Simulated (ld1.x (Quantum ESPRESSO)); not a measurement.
# A PAW potential for germanium, from input to tests, part 2 of 2

Task: generate the file, and judge it by its errors in other configurations, its logarithmic derivatives, its ghosts and its cutoff.

ld1.x (Quantum ESPRESSO) 7.5; PBE, scalar-relativistic. Step numbers count through all parts.

## Step 3: Testing the new file in other configurations

Input file Ge.test.in:

```
 &input
   title='Ge', zed=32., rel=1, dft='PBE', iswitch=2,
   config='[Ar] 3d10 4s1.75 4p2.25'
 /
 &test
   file_pseudo='Ge.UPF', nconf=8,
   configts(1)='3s2 3p6 3d10 4s1.75 4p2.25',
   configts(2)='3s2 3p6 3d10 4s2 4p2',
   configts(3)='3s2 3p6 3d10 4s2 4p1',
   configts(4)='3s2 3p6 3d10 4s2 4p0',
   configts(5)='3s2 3p6 3d9 4s2 4p3',
   configts(6)='3s2 3p6 3d10 4s1 4p3',
   configts(7)='3s2 3p6 3d9 4s2 4p2',
   configts(8)='3s2 3p6 3d10 4s0 4p0'
 /
```

The run is started by

```console
ld1.x < Ge.test.in > Ge.test.out
```

Ge.test.out, the pseudopotential blocks, each with the warnings that came before it:

```text
     ---------------------- Testing the pseudopotential ----------------------

     Ge
     scalar relativistic calculation

     atomic number is 32.00   valence charge is 22.00
     dft =SLA  PW   PBX  PBC   lsd =0 sic =0 latt =0  beta=0.20 tr2=1.0E-14
     mesh =1207 r(mesh) = 100.41023 xmin = -7.00 dx = 0.01250

     n l     nl             e AE (Ry)        e PS (Ry)    De AE-PS (Ry)
     1 0     3S   1( 2.00)      -12.41778      -12.41760       -0.00018
     2 1     3P   1( 6.00)       -8.53179       -8.53163       -0.00016
     3 2     3D   1(10.00)       -2.18725       -2.18712       -0.00013
     2 0     4S   1( 1.75)       -0.88059       -0.88056       -0.00003
     3 1     4P   1( 2.25)       -0.29947       -0.29946       -0.00001

     eps = 1.9E-15  iter =  6

     Etot =   -4197.525371 Ry,   -2098.762686 Ha,  -57110.242079 eV
     Etotps =  -691.716943 Ry,    -345.858472 Ha,   -9411.288461 eV

     Ekin =     647.117745 Ry,     323.558873 Ha,    8804.485459 eV
     Encl =   -1683.349629 Ry,    -841.674815 Ha,  -22903.138474 eV
     Ehrt =     503.482351 Ry,     251.741175 Ha,    6850.226355 eV
     Ecxc =    -158.967410 Ry,     -79.483705 Ha,   -2162.861801 eV
     (Ecc =      -0.000150 Ry,      -0.000075 Ha,      -0.002042 eV)

     ---------------------- End of pseudopotential test ----------------------

     ---------------------- Testing the pseudopotential ----------------------

     Ge
     scalar relativistic calculation

     atomic number is 32.00   valence charge is 22.00
     dft =SLA  PW   PBX  PBC   lsd =0 sic =0 latt =0  beta=0.20 tr2=1.0E-14
     mesh =1207 r(mesh) = 100.41023 xmin = -7.00 dx = 0.01250

     n l     nl             e AE (Ry)        e PS (Ry)    De AE-PS (Ry)
     1 0     3S   1( 2.00)      -12.38385      -12.38369       -0.00016
     2 1     3P   1( 6.00)       -8.49795       -8.49781       -0.00014
     3 2     3D   1(10.00)       -2.15431       -2.15419       -0.00012
     2 0     4S   1( 2.00)       -0.86222       -0.86218       -0.00004
     3 1     4P   1( 2.00)       -0.28630       -0.28628       -0.00002

     eps = 4.2E-15  iter =  8

     Etot =   -4197.669992 Ry,   -2098.834996 Ha,  -57112.209742 eV
     Etotps =  -691.861575 Ry,    -345.930788 Ha,   -9413.256279 eV
     dEtot_ae =      -0.144621 Ry
     dEtot_ps =      -0.144632 Ry,   Delta E=       0.000011 Ry

     Ekin =     647.256612 Ry,     323.628306 Ha,    8806.374836 eV
     Encl =   -1684.274697 Ry,    -842.137348 Ha,  -22915.724662 eV
     Ehrt =     504.154422 Ry,     252.077211 Ha,    6859.370356 eV
     Ecxc =    -158.997913 Ry,     -79.498956 Ha,   -2163.276809 eV
     (Ecc =      -0.000150 Ry,      -0.000075 Ha,      -0.002042 eV)

     ---------------------- End of pseudopotential test ----------------------

     Warning: n=1, l=0 expected 0 nodes, found 1
     ---------------------- Testing the pseudopotential ----------------------

     Ge
     scalar relativistic calculation

     atomic number is 32.00   valence charge is 22.00
     dft =SLA  PW   PBX  PBC   lsd =0 sic =0 latt =0  beta=0.20 tr2=1.0E-14
     mesh =1207 r(mesh) = 100.41023 xmin = -7.00 dx = 0.01250

     n l     nl             e AE (Ry)        e PS (Ry)    De AE-PS (Ry)
     1 0     3S   1( 2.00)      -13.04723      -13.04731        0.00008
     2 1     3P   1( 6.00)       -9.16139       -9.16149        0.00011
     3 2     3D   1(10.00)       -2.81637       -2.81644        0.00007
     2 0     4S   1( 2.00)       -1.45956       -1.45955       -0.00001
     3 1     4P   1( 1.00)       -0.82628       -0.82627       -0.00001

     eps = 2.3E-15  iter =  9

     Etot =   -4197.122869 Ry,   -2098.561434 Ha,  -57104.765750 eV
     Etotps =  -691.314389 Ry,    -345.657195 Ha,   -9405.811432 eV
     dEtot_ae =       0.402503 Ry
     dEtot_ps =       0.402554 Ry,   Delta E=      -0.000051 Ry

     Ekin =     646.693806 Ry,     323.346903 Ha,    8798.717470 eV
     Encl =   -1669.542751 Ry,    -834.771376 Ha,  -22715.286332 eV
     Ehrt =     490.090819 Ry,     245.045409 Ha,    6668.025285 eV
     Ecxc =    -158.556263 Ry,     -79.278131 Ha,   -2157.267855 eV
     (Ecc =      -0.000150 Ry,      -0.000075 Ha,      -0.002042 eV)

     ---------------------- End of pseudopotential test ----------------------

     ---------------------- Testing the pseudopotential ----------------------

     Ge
     scalar relativistic calculation

     atomic number is 32.00   valence charge is 22.00
     dft =SLA  PW   PBX  PBC   lsd =0 sic =0 latt =0  beta=0.20 tr2=1.0E-14
     mesh =1207 r(mesh) = 100.41023 xmin = -7.00 dx = 0.01250

     n l     nl             e AE (Ry)        e PS (Ry)    De AE-PS (Ry)
     1 0     3S   1( 2.00)      -13.85029      -13.85039        0.00011
     2 1     3P   1( 6.00)       -9.96437       -9.96454        0.00017
     3 2     3D   1(10.00)       -3.61570       -3.61574        0.00004
     2 0     4S   1( 2.00)       -2.14976       -2.14970       -0.00007
     3 1     4P   1( 0.00)       -1.45571       -1.45559       -0.00012

     eps = 3.2E-15  iter = 10

     Etot =   -4195.988126 Ry,   -2097.994063 Ha,  -57089.326796 eV
     Etotps =  -690.179546 Ry,    -345.089773 Ha,   -9390.371102 eV
     dEtot_ae =       1.537245 Ry
     dEtot_ps =       1.537398 Ry,   Delta E=      -0.000153 Ry

     Ekin =     645.509556 Ry,     322.754778 Ha,    8782.604925 eV
     Encl =   -1651.478265 Ry,    -825.739133 Ha,  -22469.506478 eV
     Ehrt =     473.824938 Ry,     236.912469 Ha,    6446.716694 eV
     Ecxc =    -158.035774 Ry,     -79.017887 Ha,   -2150.186242 eV
     (Ecc =      -0.000150 Ry,      -0.000075 Ha,      -0.002042 eV)

     ---------------------- End of pseudopotential test ----------------------

     Warning: n=2, l=1 expected 0 nodes, found 1
     Warning: n=3, l=2 expected 0 nodes, found 1
     ---------------------- Testing the pseudopotential ----------------------

     Ge
     scalar relativistic calculation

     atomic number is 32.00   valence charge is 22.00
     dft =SLA  PW   PBX  PBC   lsd =0 sic =0 latt =0  beta=0.20 tr2=1.0E-14
     mesh =1207 r(mesh) = 100.41023 xmin = -7.00 dx = 0.01250

     n l     nl             e AE (Ry)        e PS (Ry)    De AE-PS (Ry)
     1 0     3S   1( 2.00)      -13.16682      -13.17115        0.00433
     2 1     3P   1( 6.00)       -9.26362       -9.26745        0.00384
     3 2     3D   1( 9.00)       -2.87521       -2.88018        0.00496
     2 0     4S   1( 2.00)       -1.03148       -1.03201        0.00053
     3 1     4P   1( 3.00)       -0.37973       -0.37994        0.00020

     eps = 3.7E-15  iter = 10

     Etot =   -4195.492471 Ry,   -2097.746235 Ha,  -57082.583060 eV
     Etotps =  -689.681806 Ry,    -344.840903 Ha,   -9383.599006 eV
     dEtot_ae =       2.032900 Ry
     dEtot_ps =       2.035137 Ry,   Delta E=      -0.002237 Ry

     Ekin =     644.333073 Ry,     322.166536 Ha,    8766.598059 eV
     Encl =   -1666.233154 Ry,    -833.116577 Ha,  -22670.256968 eV
     Ehrt =     490.163379 Ry,     245.081690 Ha,    6669.012519 eV
     Ecxc =    -157.945104 Ry,     -78.972552 Ha,   -2148.952615 eV
     (Ecc =      -0.000150 Ry,      -0.000075 Ha,      -0.002042 eV)

     ---------------------- End of pseudopotential test ----------------------

     ---------------------- Testing the pseudopotential ----------------------

     Ge
     scalar relativistic calculation

     atomic number is 32.00   valence charge is 22.00
     dft =SLA  PW   PBX  PBC   lsd =0 sic =0 latt =0  beta=0.20 tr2=1.0E-14
     mesh =1207 r(mesh) = 100.41023 xmin = -7.00 dx = 0.01250

     n l     nl             e AE (Ry)        e PS (Ry)    De AE-PS (Ry)
     1 0     3S   1( 2.00)      -12.51566      -12.51548       -0.00018
     2 1     3P   1( 6.00)       -8.62938       -8.62920       -0.00018
     3 2     3D   1(10.00)       -2.28210       -2.28197       -0.00013
     2 0     4S   1( 1.00)       -0.93246       -0.93246        0.00001
     3 1     4P   1( 3.00)       -0.33685       -0.33685        0.00000

     eps = 5.3E-15  iter = 11

     Etot =   -4197.084042 Ry,   -2098.542021 Ha,  -57104.237489 eV
     Etotps =  -691.275583 Ry,    -345.637791 Ha,   -9405.283442 eV
     dEtot_ae =       0.441329 Ry
     dEtot_ps =       0.441361 Ry,   Delta E=      -0.000032 Ry

     Ekin =     646.691094 Ry,     323.345547 Ha,    8798.680568 eV
     Encl =   -1680.640357 Ry,    -840.320178 Ha,  -22866.276945 eV
     Ehrt =     501.556129 Ry,     250.778064 Ha,    6824.018773 eV
     Ecxc =    -158.882449 Ry,     -79.441224 Ha,   -2161.705838 eV
     (Ecc =      -0.000150 Ry,      -0.000075 Ha,      -0.002042 eV)

     ---------------------- End of pseudopotential test ----------------------

     ---------------------- Testing the pseudopotential ----------------------

     Ge
     scalar relativistic calculation

     atomic number is 32.00   valence charge is 22.00
     dft =SLA  PW   PBX  PBC   lsd =0 sic =0 latt =0  beta=0.20 tr2=1.0E-14
     mesh =1207 r(mesh) = 100.41023 xmin = -7.00 dx = 0.01250

     n l     nl             e AE (Ry)        e PS (Ry)    De AE-PS (Ry)
     1 0     3S   1( 2.00)      -13.87318      -13.87779        0.00461
     2 1     3P   1( 6.00)       -9.96991       -9.97402        0.00412
     3 2     3D   1( 9.00)       -3.58009       -3.58531        0.00521  !
     2 0     4S   1( 2.00)       -1.67091       -1.67157        0.00066
     3 1     4P   1( 2.00)       -0.96867       -0.96883        0.00016

     eps = 3.3E-15  iter = 12

     Etot =   -4194.826643 Ry,   -2097.413321 Ha,  -57073.524006 eV
     Etotps =  -689.015681 Ry,    -344.507840 Ha,   -9374.535909 eV
     dEtot_ae =       2.698729 Ry
     dEtot_ps =       2.701263 Ry,   Delta E=      -0.002534 Ry

     Ekin =     643.652483 Ry,     321.826241 Ha,    8757.338159 eV
     Encl =   -1650.498705 Ry,    -825.249352 Ha,  -22456.178875 eV
     Ehrt =     475.263833 Ry,     237.631917 Ha,    6466.293870 eV
     Ecxc =    -157.433292 Ry,     -78.716646 Ha,   -2141.989063 eV
     (Ecc =      -0.000150 Ry,      -0.000075 Ha,      -0.002042 eV)

     ---------------------- End of pseudopotential test ----------------------

     ---------------------- Testing the pseudopotential ----------------------

     Ge
     scalar relativistic calculation

     atomic number is 32.00   valence charge is 22.00
     dft =SLA  PW   PBX  PBC   lsd =0 sic =0 latt =0  beta=0.20 tr2=1.0E-14
     mesh =1207 r(mesh) = 100.41023 xmin = -7.00 dx = 0.01250

     n l     nl             e AE (Ry)        e PS (Ry)    De AE-PS (Ry)
     1 0     3S   1( 2.00)      -15.99688      -15.99725        0.00037
     2 1     3P   1( 6.00)      -12.10813      -12.10859        0.00047
     3 2     3D   1(10.00)       -5.73553       -5.73569        0.00017
     2 0     4S   1( 0.00)       -3.84393       -3.84403        0.00010
     3 1     4P   1( 0.00)       -3.00875       -3.00770       -0.00105

     eps = 6.8E-15  iter = 10

     Etot =   -4190.024885 Ry,   -2095.012443 Ha,  -57008.192764 eV
     Etotps =  -684.215751 Ry,    -342.107876 Ha,   -9309.229542 eV
     dEtot_ae =       7.500486 Ry
     dEtot_ps =       7.501192 Ry,   Delta E=      -0.000706 Ry

     Ekin =     639.328577 Ry,     319.664289 Ha,    8698.508425 eV
     Encl =   -1600.289369 Ry,    -800.144684 Ha,  -21773.046059 eV
     Ehrt =     433.408369 Ry,     216.704184 Ha,    5896.821259 eV
     Ecxc =    -156.663328 Ry,     -78.331664 Ha,   -2131.513168 eV
     (Ecc =      -0.000150 Ry,      -0.000075 Ha,      -0.002042 eV)

     ---------------------- End of pseudopotential test ----------------------
```

Energies count from the reference configuration 3s2 3p6 3d10 4s1.75 4p2.25; the error is all-electron less pseudo. A star marks tests that logged a warning.

```tsv
valence configuration	charge	ΔE all-electron (eV)	error AE − PS (meV)
3s2 3p6 3d10 4s2 4p2	0	-1.968	+0.1
3s2 3p6 3d10 4s2 4p1 *	+1	5.476	-0.7
3s2 3p6 3d10 4s2 4p0	+2	20.915	-2.1
3s2 3p6 3d9 4s2 4p3 *	0	27.659	-30
3s2 3p6 3d10 4s1 4p3	0	6.005	-0.4
3s2 3p6 3d9 4s2 4p2	+1	36.718	-34
3s2 3p6 3d10 4s0 4p0	+4	102.049	-9.6
```

## Step 4: Does it scatter like the atom?

Taken from the files of the generation run. The phase is arctan(r·u′/u) with u = r·R, unwrapped, with energies in Ry. A pole is an energy at which the radial function vanishes at the test radius. The pseudo phase is shifted by a multiple of π to meet the all-electron one at the reference energy. Levels narrower than the energy grid can be missing from the poles. The last column is the largest difference on the grid between −1 and +1 Ry.

```tsv
channel	radius (bohr)	reference (Ry)	poles AE	poles PS	window around the reference with phases within 0.05 rad (Ry)	largest difference near zero (rad)
s	1.59	-0.88	-12.34	-12.34	the whole range	0.000
p	1.59	-0.30	-8.39	-8.39	the whole range	0.005
d	1.59	-2.19	-1.80	-1.80	the whole range	0.000
```

Phases (rad) along the scan:

| E (Ry) | p AE | p PS | s AE | s PS |
| --- | --- | --- | --- | --- |
| -14.00 | 1.387 | 1.389 | 1.369 | 1.369 |
| -13.04 | 1.378 | 1.380 | 1.327 | 1.327 |
| -12.08 | 1.367 | 1.368 | -1.699 | -1.699 |
| -11.12 | 1.352 | 1.353 | -1.759 | -1.759 |
| -10.16 | 1.326 | 1.328 | -1.780 | -1.780 |
| -9.20 | 1.246 | 1.248 | -1.799 | -1.799 |
| -8.24 | -1.656 | -1.655 | -1.819 | -1.819 |
| -7.28 | -1.772 | -1.771 | -1.842 | -1.842 |
| -6.32 | -1.810 | -1.808 | -1.871 | -1.871 |
| -5.36 | -1.842 | -1.840 | -1.909 | -1.909 |
| -4.40 | -1.878 | -1.876 | -1.963 | -1.963 |
| -3.44 | -1.924 | -1.922 | -2.044 | -2.044 |
| -2.48 | -1.988 | -1.987 | -2.182 | -2.182 |
| -1.52 | -2.088 | -2.088 | -2.453 | -2.453 |
| -0.56 | -2.265 | -2.265 | -3.031 | -3.031 |
| 0.40 | -2.624 | -2.623 | -3.792 | -3.792 |
| 1.36 | -3.316 | -3.304 | -4.223 | -4.223 |
| 2.32 | -3.969 | -3.949 | -4.427 | -4.427 |
| 3.28 | -4.295 | -4.275 | -4.539 | -4.540 |
| 4.24 | -4.458 | -4.439 | -4.611 | -4.611 |

## Step 5: Cutoff and ghost test in a Bessel basis

A separate test, outside the generator: the pseudo-atom's Hamiltonian at the reference potential is diagonalised in spherical Bessel functions j_l(qr) that vanish at 20 bohr, with q² up to the cutoff.

All-electron valence levels (Ry): 3s -12.4178, 4s -0.8806, 3p -8.5318, 4p -0.2995, 3d -2.1873. The lowest levels of each channel (Ry) by cutoff; the last column sums, over occupied levels, occupation times the distance from the level at 400 Ry. A positive value at high cutoff is not a bound level.

| cutoff (Ry) | s #1 | s #2 | p #1 | p #2 | d #1 | f #1 | Σ f·Δε (mRy) |
| --- | --- | --- | --- | --- | --- | --- | --- |
| 8 | -8.3755 | -0.4481 | -1.1727 | -0.0376 | 0.0514 | 0.1083 | 75972.9 |
| 18 | -11.2332 | -0.7130 | -7.6193 | -0.2867 | 0.0483 | 0.1083 | 30522.6 |
| 35 | -12.2270 | -0.8368 | -8.5264 | -0.2994 | -0.0905 | 0.1083 | 21459.3 |
| 55 | -12.4024 | -0.8698 | -8.5310 | -0.2995 | -1.3619 | 0.1083 | 8308.6 |
| 90 | -12.4171 | -0.8796 | -8.5317 | -0.2995 | -2.1498 | 0.1083 | 378.9 |
| 140 | -12.4177 | -0.8806 | -8.5318 | -0.2995 | -2.1854 | 0.1083 | 19.2 |
| 180 | -12.4178 | -0.8806 | -8.5318 | -0.2995 | -2.1868 | 0.1083 | 4.8 |
| 230 | -12.4178 | -0.8806 | -8.5318 | -0.2995 | -2.1871 | 0.1083 | 1.8 |
| 300 | -12.4179 | -0.8806 | -8.5318 | -0.2995 | -2.1873 | 0.1083 | 0.3 |
| 400 | -12.4179 | -0.8806 | -8.5318 | -0.2995 | -2.1873 | 0.1083 | 0.0 |

The sum stays within 10 mRy from 180 Ry and within 1 mRy from 300 Ry. The sum leaves out empty levels, which can need more. Ghost test: no level below the all-electron spectrum of its channel (s, p, d, f tested).

## Step 6: Results

The summary covers parts 1 to 2.

| quantity | value |
| --- | --- |
| cutoffs for 10 and 1 mRy, occupied levels | 180 Ry and 300 Ry |
| bound ghosts | none found |
| largest test error (AE − PS) | -34 meV, for 3s2 3p6 3d9 4s2 4p2 |
| largest phase difference near zero energy, channels read | 0.005 rad |
| lowest eigenvalue of the overlap (Bessel basis) | 0.206 (s) |

What this shows: By total energies transferability is fair: the largest error is 34 meV on 36.7 eV, for 3s2 3p6 3d9 4s2 4p2. The potential is very hard: the looser tolerance needs 180 Ry. The slowest occupied level is 3d: taken alone it needs 180 Ry to come within 1 mRy, against 100 Ry for 4s. The Bessel-basis test finds no level below the valence levels. Near zero energy the phases of the channels with partial waves agree within 0.005 rad. These are tests on the free atom; a crystal test is still owed.

The calculation behind this took 2.1 s of wall time on one thread of Arm Neoverse V1. The machine was shared, so the time is rough.
